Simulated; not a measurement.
# Mercury, bcc: HSE06 after PBE

Aim: see what exact exchange does to the levels, and what it costs. Spin polarisation is left out. The geometry was relaxed under PBE beforehand and is kept. Exact exchange is dear, so the k-mesh is coarse, and PBE is run on the same mesh for comparison.

Computed with an electronic-structure code (DFT, plane waves (420 eV) with PBE-made PAW files, scalar-relativistic; functionals as named at each step, unless a step says otherwise).

### 1 The starting structure

The structure is cubic, space group Im-3m (No. 229). Conventional cell: a = 3.874 Å, b = 3.874 Å, c = 3.874 Å, α = 90.00°, β = 90.00°, γ = 90.00°. Around Hg (site symmetry m-3m) lie 8 Hg at 3.35 Å.

Coordinates:

```cif
data_structure
_symmetry_space_group_name_H-M 'Im-3m'
_symmetry_Int_Tables_number 229
_cell_length_a 3.8740
_cell_length_b 3.8740
_cell_length_c 3.8740
_cell_angle_alpha 90.000
_cell_angle_beta 90.000
_cell_angle_gamma 90.000
_cell_volume 58.14
loop_
_atom_site_label
_atom_site_type_symbol
_atom_site_symmetry_multiplicity
_atom_site_Wyckoff_symbol
_atom_site_fract_x
_atom_site_fract_y
_atom_site_fract_z
_atom_site_occupancy
Hg1 Hg 2 a 0.00000 0.00000 0.00000 1
```

### 2 PBE, coarse mesh

The run with PBE.

Input file input.yaml:

```yaml
crystal:
  lattice:
    - [-1.9370001577, 1.9370001577, 1.9370001577]
    - [1.9370001577, -1.9370001577, 1.9370001577]
    - [1.9370001577, 1.9370001577, -1.9370001577]
  atoms:
    - { symbol: Hg, position: [0.0, 0.0, 0.0] }
hamiltonian:
  xc: pbe
  pseudopotentials:
    kind: paw
    paw:
      Hg: "pseudopotentials/Hg.paw"
basis:
  ecutwfc: 420
  fft_grid_basis: typed
kpoints:
  mp_grid: { grid: [6, 6, 6], shift: [0, 0, 0] }
magnetization:
  spin_polarized: false
scf:
  occupations: { method: fermi_dirac, width: 0.1 }
```

The run is started by

```
$ dft run input.yaml --threads 4 --pin off --max-ram 8192MiB --backend cpu --events-out ev --progress --plain --runs-dir out
```

Log (excerpt; [...] marks lines left out):

```text
Warning: RAYON_NUM_THREADS=4 ignored (pool sized by the plan → 4); use --threads N
[...]
Pseudopotentials: kind: paw
Pseudopotential: Hg, paw, valence charge 20, recommended cutoff 420 eV (normal), <dir>
Functional definition: PBE
[...]
Crystal: 1 atoms, lattice volume = 29.070 Å³
Basis set: ecut = 420 eV, 555 PW (Γ)
Bands: 14, of which v1, the nominal top of the filled ones, is band 10 counted from 1 (9 counted from 0)
Symmetry: 48 space group operations
Space group: Im-3m (ITA 229), of the structure as read, at distance tolerance 3.1e-5 Å
k-points: 16 of 216
[...]
SCF iter   1: F=—  HF=-13813.464781 eV  |F-HF|=—  |Δ(HF+E_count)|=         —  Δρ=6.77e-4  dr2=1.43e-4  ethr=1.77e-3  ⟨swp⟩=5.4  Hψ=1140  notcnv=0
[...]
SCF iter   6: F=-13813.465144 eV  HF=-13813.465144 eV  |F-HF|=7.28e-12  |Δ(HF+E_count)|=  2.87e-10  Δρ=2.19e-7  dr2=1.46e-11  ethr=9.35e-12  ⟨swp⟩=1.0  Hψ=597  notcnv=0
[...]
SCF converged after 6 iterations
Free energy (F): -13813.465144 eV
[...]
E sigma→0 (E₀):  -13813.460564 eV
Entropy (-TS):   -0.009161 eV (-9.161 meV/atom)
Fermi energy:    11.055293 eV
[...]
```

Wall time 0.44 s (4 threads of Arm Neoverse N1, shared host); peak memory 0.29 GiB.

### 3 HSE06, coarse mesh

The run with HSE06.

Edit input.yaml of step 2 so:

```diff
@@ -8,3 +8,3 @@
 hamiltonian:
-  xc: pbe
+  xc: hse06
   pseudopotentials:
@@ -22 +22,6 @@
   occupations: { method: fermi_dirac, width: 0.1 }
+output:
+  write_density: true
+  write_potential: true
+  elf: true
+  volumetric_format: npy
```

The run is started by

```
$ dft run input.yaml --threads 4 --pin off --max-ram 8192MiB --backend cpu --events-out ev --progress --plain --runs-dir out
```

Log (excerpt; [...] marks lines left out):

```text
Warning: RAYON_NUM_THREADS=4 ignored (pool sized by the plan → 4); use --threads N
[...]
[... 2 set-up lines as earlier in the session ...]
Functional definition: HSE06
[...]
Crystal: 1 atoms, lattice volume = 29.070 Å³
Basis set: ecut = 420 eV, 555 PW (Γ)
Bands: 14, of which v1, the nominal top of the filled ones, is band 10 counted from 1 (9 counted from 0)
[... 2 set-up lines as earlier in the session ...]
k-points: 16 of 216
[...]
SCF iter   1: F=—  HF=-13813.466721 eV  |F-HF|=—  |Δ(HF+E_count)|=         —  Δρ=2.86e-3  dr2=1.60e-3  ethr=1.77e-3  ⟨swp⟩=10.0  Hψ=1009  notcnv=0
[...]
Frozen-core exchange: fock
[...]
hybrid outer 1: dexx = +3.560e-3 eV, tail = 1.85e-5 eV
[...]
Frozen-core exchange: fock
[...]
SCF iter   2: F=-13816.692250 eV  HF=-13816.692250 eV  |F-HF|=1.61e-8  |Δ(HF+E_count)|=   2.26e-7  Δρ=1.25e-5  dr2=1.90e-8  ethr=4.93e-11  ⟨swp⟩=2.8  Hψ=877  notcnv=0  defer=2
[...]
hybrid outer 2: dexx = +2.035e-7 eV, tail = 7.15e-8 eV, Δε = 1.33e-3 eV (about 8.15e-5 eV left of the loop's levels)
hybrid SCF converged: 2 outer / 9 inner (+5 warm-up), last move |dexx| = 2.03e-7 eV, tail = 7.15e-8 eV
Stability not checked: this state was not tested for a lower state beside it, because the functional holds exact exchange (a hybrid, or Hartree-Fock), whose exchange loop this test does not read (fock_operator; see scf.lower_state_search)
Free energy (F): -13816.692250 eV
Frozen-core exchange: fock
[...]
E sigma→0 (E₀):  -13816.687383 eV
Entropy (-TS):   -0.009734 eV (-9.734 meV/atom)
Fermi energy:    11.082652 eV
[...]
--- Band table (eV; the first three rows and the last of 16) ---
  k-point 0: bands = ["-108.3896", "-55.5513", "-55.5513", "-55.5513", "2.5745", "3.0494", "3.0494", "3.0494", "3.6728", "3.6728", "25.6482", "25.6482"]
[...]
  guard bands above this table: 2 of the run's 14 bands. The solve was not asked for them (output.publish_guard_bands: true or output.eigenvalues: true publishes all)
```

Run time: 5.7 s. Hardware: 4 threads of Arm Neoverse N1, shared host; peak memory 0.84 GiB.

Axes a, b and c in the maps are those of this run's conventional cell (a, b, c = 3.874, 3.874, 3.874 Å).

Density in a lattice plane of the grid's cell (edges 3.87 and 3.87 Å, at 0.000 of the third edge), which holds Hg.

Ten even steps from ' ' (0.05 e/Å³) to '@' (17.50 e/Å³):
```
%%##**==::..                          ..::==**##
**++==--..                              ..--==++
----::..                                  ..::--
......                                      ....
                                                
                                                
                                                
                                                
                                                
                                                
                                                
                                                
                                                
                                                
                                                
......                                      ....
----::..                                  ..::--
**++==--..                              ..--==++
%%##**==::..                          ..::==**##
@@@@##==::..                          ..::==##@@
```
Columns run along the first of these edges and rows up along the second, over one cell in 24 and 20 even steps from the bottom left corner. Atoms in the plane (fractional): Hg at (0.00, 0.00).

ELF in the same plane.

Ten even steps from '0' (0.06) to '9' (0.81):
```
887655432210001223455678
666554332100000123345566
655544332100000123344555
555443321100000112334455
444333211000000011233344
333322110000000001122333
222211000000000000011222
111100000000000000000111
000000000000000000000000
000000000000000000000000
000000000000000000000000
111100000000000000000111
222211000000000000011222
333322110000000001122333
444333211000000011233344
555443321100000112334455
655544332100000123344555
666554332100000123345566
887655432210001223455678
987655432210001223455678
```
Columns run along the first of these edges and rows up along the second, over one cell in 24 and 20 even steps from the bottom left corner. Atoms in the plane (fractional): Hg at (0.00, 0.00).

Both are smooth fields of the valence electrons: close to the nuclei they are not physical.

### 4 Side by side

```
functional               gap on the mesh  Fermi energy (eV)  SCF cycles  exchange loops  CPU time
       PBE  none (levels filled in part)             11.055           6               -    0.79 s
     HSE06  none (levels filled in part)             11.083          14               2      15 s
```

### 5 Outcome

| quantity | value |
| --- | --- |
| PBE: gap | none (levels filled in part) |
| HSE06: gap | none (levels filled in part) |
| HSE06: SCF cycles, exchange loops | 14, 2 |
| HSE06: CPU time over that of PBE | 18 |
| HSE06: relative to alpha-Hg (rhombohedral) | -11 meV/atom |

**Reading.** Both PBE and HSE06 leave levels filled in part. HSE06 cost 18 times the CPU time of PBE. HSE06 needed 2 outer loops of the exchange operator. To compare with dense-mesh energies, the change of PBE from this mesh and smearing to its dense run (+5.8 meV/atom, from a run not shown) is added. Under HSE06 it lies 11 meV/atom below alpha-Hg (rhombohedral) (computed apart in the same way); on such meshes a few tens of meV are uncertain for metals. The total energies in the logs cannot be compared from one functional to another.
